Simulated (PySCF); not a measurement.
# Changing the system itself: LiPb (quartet)

How does LiPb (quartet) answer to another spin, charge, distance or environment?

Method: each script names its method and basis; program: PySCF 2.14.0.

5 further runs of the same task are left out: 1 for a known fault of the program, 4 that didn't finish.

## Step 1: Starting geometry

LiPb (quartet): 2 atoms, charge 0, spin multiplicity 4.

Bond lengths: Li1–Pb2 2.546 Å.

## Step 2: The run that the others are compared with

File input.py:

```python
from pyscf import gto, scf

mol = gto.M(
    atom='Li 0 0 0; Pb 0 0 2.546',
    basis='sbkjc',
    ecp={'Li': 'sbkjc', 'Pb': 'sbkjc'},
    charge=0,
    spin=3,
    verbose=4,
)
mf = scf.UHF(mol)
mf.kernel()
mf.dip_moment()
print('orbital energies (hartree):', [e[max(0, n-3):n+3].round(4) for e, n in zip(mf.mo_energy, mol.nelec)])
```

Launch:

```sh
OMP_NUM_THREADS=1 python input.py
```

Its log is not repeated here.

Base result: E(SCF) = -3.583561 Eh, 10 cycles, ⟨S²⟩ = 3.753, μ = 5.94 D.

The bond length is a typed value, not an optimised one. The quartet is typed in the script; nothing here shows that it is the ground state.

## Step 3: Doublet

Run 1 changes spin (2S): 3 → 1.

Edit input.py of step 2 so:

```diff
@@ -7,3 +7,3 @@
     charge=0,
-    spin=3,
+    spin=1,
     verbose=4,
```

Launch:

```sh
OMP_NUM_THREADS=1 python input.py
```

What it wrote:

```text
PySCF version 2.14.0

[INPUT] verbose = 4
[INPUT] num. atoms = 2
[INPUT] num. electrons = 5
[INPUT] charge = 0
[INPUT] spin (= nelec alpha-beta = 2S) = 1
[INPUT] symmetry False subgroup None
[INPUT] Mole.unit = angstrom
[INPUT] Symbol           X                Y                Z      unit          X                Y                Z       unit  Magmom
[INPUT]  1 Li     0.000000000000   0.000000000000   0.000000000000 AA    0.000000000000   0.000000000000   0.000000000000 Bohr   0.0
[INPUT]  2 Pb     0.000000000000   0.000000000000   2.546000000000 AA    0.000000000000   0.000000000000   4.811242713143 Bohr   0.0

nuclear repulsion = 0.831386034438335
number of shells = 8
number of NR pGTOs = 36
number of NR cGTOs = 16
basis = sbkjc
ecp = {'Li': 'sbkjc', 'Pb': 'sbkjc'}

******** <class 'pyscf.scf.uhf.UHF'> ********
method = UHF
initial guess = minao
damping factor = 0
level_shift factor = 0
DIIS = <class 'pyscf.scf.diis.CDIIS'>
diis_start_cycle = 1
diis_space = 8
diis_damp = 0
SCF conv_tol = 1e-09
SCF conv_tol_grad = None
SCF max_cycles = 50
direct_scf = True
direct_scf_tol = 1e-13
number electrons alpha = 3  beta = 2
Set gradient conv threshold to 3.16228e-05
init E= -3.31208300995366

[... the frontier-level lines of each cycle are left out ...]

cycle= 1 E= -3.53655242630172  delta_E= -0.224  |g|= 0.0624  |ddm|= 1.41
cycle= 2 E= -3.55037301842282  delta_E= -0.0138  |g|= 0.0206  |ddm|= 0.318
cycle= 3 E= -3.55148113200577  delta_E= -0.00111  |g|= 0.00746  |ddm|= 0.101
cycle= 4 E= -3.55178409504991  delta_E= -0.000303  |g|= 0.00263  |ddm|= 0.0597
cycle= 5 E= -3.55185378623723  delta_E= -6.97e-05  |g|= 0.00164  |ddm|= 0.0289
cycle= 6 E= -3.55189535541321  delta_E= -4.16e-05  |g|= 0.00129  |ddm|= 0.0236
cycle= 7 E= -3.55193594398375  delta_E= -4.06e-05  |g|= 0.00102  |ddm|= 0.0286
cycle= 8 E= -3.5519943539045  delta_E= -5.84e-05  |g|= 0.000316  |ddm|= 0.0813
cycle= 9 E= -3.55199568322873  delta_E= -1.33e-06  |g|= 6.76e-05  |ddm|= 0.0114
cycle= 10 E= -3.55199572834663  delta_E= -4.51e-08  |g|= 1.92e-05  |ddm|= 0.00247
cycle= 11 E= -3.55199573022674  delta_E= -1.88e-09  |g|= 5.83e-06  |ddm|= 0.000425
cycle= 12 E= -3.55199573041652  delta_E= -1.9e-10  |g|= 1.73e-06  |ddm|= 0.000129
Extra cycle  E= -3.55199573042567  delta_E= -9.15e-12  |g|= 6.62e-07  |ddm|= 1.68e-05
converged SCF energy = -3.55199573042567  <S^2> = 0.79114221  2S+1 = 2.0407275
Dipole moment(X, Y, Z, Debye):  0.00000,  0.00000, -4.59607
orbital energies (hartree): [array([-0.585 , -0.2234, -0.2198, -0.0034,  0.0063,  0.0399]), array([-0.5166, -0.1919,  0.0037,  0.0056,  0.0208])]
```

It took 0.53 s on 1 thread of Arm Neoverse V2, shared host.

Outcome: E(SCF) = -3.551996 Eh (+0.8589 eV from the base), 12 cycles, ⟨S²⟩ = 0.791, μ = 4.60 D.

This is not the lowest spin state: the same input with spin=3 ends 0.86 eV lower.

## Step 4: Bond 7.638 Å

Run 2 changes bond length: 2.546 Å → 7.638 Å.

Edit input.py of step 2 so:

```diff
@@ -3,3 +3,3 @@
 mol = gto.M(
-    atom='Li 0 0 0; Pb 0 0 2.546',
+    atom='Li 0 0 0; Pb 0 0 7.638',
     basis='sbkjc',
```

Launch:

```sh
OMP_NUM_THREADS=1 python input.py
```

What it wrote:

```text
[... 6 set-up lines left out, the same as in an earlier log ...]
[INPUT] spin (= nelec alpha-beta = 2S) = 3
[... 4 set-up lines left out, the same as in an earlier log ...]
[INPUT]  2 Pb     0.000000000000   0.000000000000   7.638000000000 AA    0.000000000000   0.000000000000  14.433728139428 Bohr   0.0
[... 1 set-up line left out, the same as in an earlier log ...]
nuclear repulsion = 0.277128678146112
[... 20 set-up lines left out, the same as in an earlier log ...]
number electrons alpha = 4  beta = 1
[... 1 set-up line left out, the same as in an earlier log ...]
init E= -3.25902675981291

[... the frontier-level lines of each cycle are left out ...]

cycle= 1 E= -3.54024329436426  delta_E= -0.281  |g|= 0.0638  |ddm|= 1.12
cycle= 2 E= -3.55285059528413  delta_E= -0.0126  |g|= 0.0212  |ddm|= 0.323
cycle= 3 E= -3.55449665356738  delta_E= -0.00165  |g|= 0.0036  |ddm|= 0.157
cycle= 4 E= -3.55453582750526  delta_E= -3.92e-05  |g|= 0.000284  |ddm|= 0.0266
cycle= 5 E= -3.55453619493928  delta_E= -3.67e-07  |g|= 0.0001  |ddm|= 0.00154
cycle= 6 E= -3.55453629431052  delta_E= -9.94e-08  |g|= 3.51e-05  |ddm|= 0.00104
cycle= 7 E= -3.55453631024253  delta_E= -1.59e-08  |g|= 8.87e-06  |ddm|= 0.000427
cycle= 8 E= -3.5545363110757  delta_E= -8.33e-10  |g|= 1.37e-06  |ddm|= 9.28e-05
Extra cycle  E= -3.55453631108679  delta_E= -1.11e-11  |g|= 6.97e-07  |ddm|= 7.88e-06
converged SCF energy = -3.55453631108679  <S^2> = 3.7501904  2S+1 = 4.0000952
Dipole moment(X, Y, Z, Debye): -0.00000, -0.00000, -0.16294
orbital energies (hartree): [array([-0.2511, -0.2511, -0.1978, -0.0184,  0.0196,  0.0196]), array([-0.4998,  0.0097,  0.0255,  0.0376])]
```

It took 0.54 s on 1 thread of Arm Neoverse V2, shared host.

Outcome: E(SCF) = -3.554536 Eh (+0.7898 eV from the base), 8 cycles, ⟨S²⟩ = 3.750, μ = 0.16 D.

## Step 5: Charge +1 (quintet)

Run 3 changes charge: 0 → 1; spin (2S): 3 → 4.

Edit input.py of step 2 so:

```diff
@@ -6,4 +6,4 @@
     ecp={'Li': 'sbkjc', 'Pb': 'sbkjc'},
-    charge=0,
-    spin=3,
+    charge=1,
+    spin=4,
     verbose=4,
```

Launch:

```sh
OMP_NUM_THREADS=1 python input.py
```

What it wrote, cut to the lines that bear on the results:

```text
[lines on the frontier levels of each cycle are left out]
[... 4 set-up lines left out, the same as in an earlier log ...]
[INPUT] num. electrons = 4
[INPUT] charge = 1
[INPUT] spin (= nelec alpha-beta = 2S) = 4
[... 27 set-up lines left out, the same as in an earlier log ...]
number electrons alpha = 4  beta = 0
[... 1 set-up line left out, the same as in an earlier log ...]
init E= -3.31208300995366

cycle= 1 E= -3.06300115750288  delta_E= 0.249  |g|=  0.2  |ddm|= 1.62
cycle= 2 E= -3.17172394570358  delta_E= -0.109  |g|= 0.0495  |ddm|= 0.857
cycle= 3 E= -3.17941202696263  delta_E= -0.00769  |g|= 0.00873  |ddm|= 0.273
cycle= 4 E= -3.17969842673621  delta_E= -0.000286  |g|= 0.00201  |ddm|= 0.0528
cycle= 5 E= -3.17971422400621  delta_E= -1.58e-05  |g|= 0.000246  |ddm|= 0.0158
cycle= 6 E= -3.17971441217557  delta_E= -1.88e-07  |g|= 2.93e-05  |ddm|= 0.00212
cycle= 7 E= -3.179714414442  delta_E= -2.27e-09  |g|= 3.74e-06  |ddm|= 0.000259
cycle= 8 E= -3.17971441448494  delta_E= -4.29e-11  |g|= 5.52e-07  |ddm|= 2.55e-05
Extra cycle  E= -3.17971441448592  delta_E= -9.81e-13  |g|= 2.07e-07  |ddm|= 2.44e-06
converged SCF energy = -3.17971441448592  <S^2> = 6  2S+1 = 5

WARN: System has nonzero charge 1; the dipole moment is origin-dependent.
Location of origin: [0. 0. 0.]

Dipole moment(X, Y, Z, Debye):  0.00000,  0.00000,  2.60092
orbital energies (hartree): [array([-0.5343, -0.4975, -0.4975, -0.1582, -0.1121, -0.1121]), array([-0.3668, -0.1652, -0.1317])]
```

Run time: 0.53 s. Hardware: 1 thread of Arm Neoverse V2, shared host.

This run: E(SCF) = -3.179714 Eh (+10.9892 eV from the base), 8 cycles.

The dipole of an ion depends on the origin.

## Step 6: Electric field -0.01 a.u.

Run 4 changes electric field: none → -0.01 a.u.

Edit input.py of step 2 so:

```diff
@@ -11,2 +11,7 @@
 mf = scf.UHF(mol)
+field = -0.01  # electric field along z, atomic units
+h = mf.get_hcore() + field*mol.intor('int1e_r')[2]
+mf.get_hcore = lambda *args: h
+e_nuc = mol.energy_nuc() - field*mol.atom_charges() @ mol.atom_coords()[:, 2]
+mf.energy_nuc = lambda *args: e_nuc
 mf.kernel()
```

Launch:

```sh
OMP_NUM_THREADS=1 python input.py
```

What it wrote:

```text
[... 36 set-up lines left out, the same as in an earlier log ...]
init E= -3.31208300995366
[... the frontier-level lines of each cycle are left out ...]


cycle= 1 E= -3.5997003830531  delta_E= -0.288  |g|= 0.0639  |ddm|= 1.25
cycle= 2 E= -3.61062005368739  delta_E= -0.0109  |g|= 0.0196  |ddm|= 0.309
cycle= 3 E= -3.61208987037792  delta_E= -0.00147  |g|= 0.00595  |ddm|= 0.109
cycle= 4 E= -3.61227517767247  delta_E= -0.000185  |g|= 0.00166  |ddm|= 0.0422
cycle= 5 E= -3.61229127922324  delta_E= -1.61e-05  |g|= 0.000305  |ddm|= 0.0152
cycle= 6 E= -3.61229170048343  delta_E= -4.21e-07  |g|= 3.23e-05  |ddm|= 0.00302
cycle= 7 E= -3.61229170395639  delta_E= -3.47e-09  |g|= 4.84e-06  |ddm|= 0.000266
cycle= 8 E= -3.6122917040304  delta_E= -7.4e-11  |g|= 1.28e-06  |ddm|= 3.63e-05
Extra cycle  E= -3.61229170403533  delta_E= -4.93e-12  |g|= 7.39e-07  |ddm|= 5.52e-06
converged SCF energy = -3.61229170403533  <S^2> = 3.7516721  2S+1 = 4.000836
Dipole moment(X, Y, Z, Debye):  0.00000,  0.00000, -8.48996
orbital energies (hartree): [array([-0.3025, -0.2636, -0.2636, -0.0111,  0.0295,  0.0356]), array([-0.4882, -0.0078,  0.0091,  0.0112])]
```

It took 0.57 s on 1 thread of Arm Neoverse V2, shared host.

Outcome: E(SCF) = -3.612292 Eh (-0.7818 eV from the base), 8 cycles, ⟨S²⟩ = 3.752, μ = 8.49 D.

## Step 7: Comparison

```
                      run  E(SCF) (hartree)  from base (eV)  cycles  gap, α spin (eV)  SCF dipole (D)
                     base         -3.583561               0      10              5.77            5.94
                  doublet         -3.551996         +0.8589      12              5.89            4.60
             bond 7.638 Å         -3.554536         +0.7898       8              4.88            0.16
      charge +1 (quintet)         -3.179714        +10.9892       8              9.23             n/a
electric field -0.01 a.u.         -3.612292         -0.7818       8              6.87            8.49
```

**Reading.** The largest comparable shift of the SCF energy, +0.859 eV, comes with the run “doublet”. The doublet solution found lies 0.86 eV above the base quartet at this geometry and level. At the SCF level, going to the quintet with one electron fewer costs 10.99 eV at fixed geometry, which need not be the lowest ionisation.
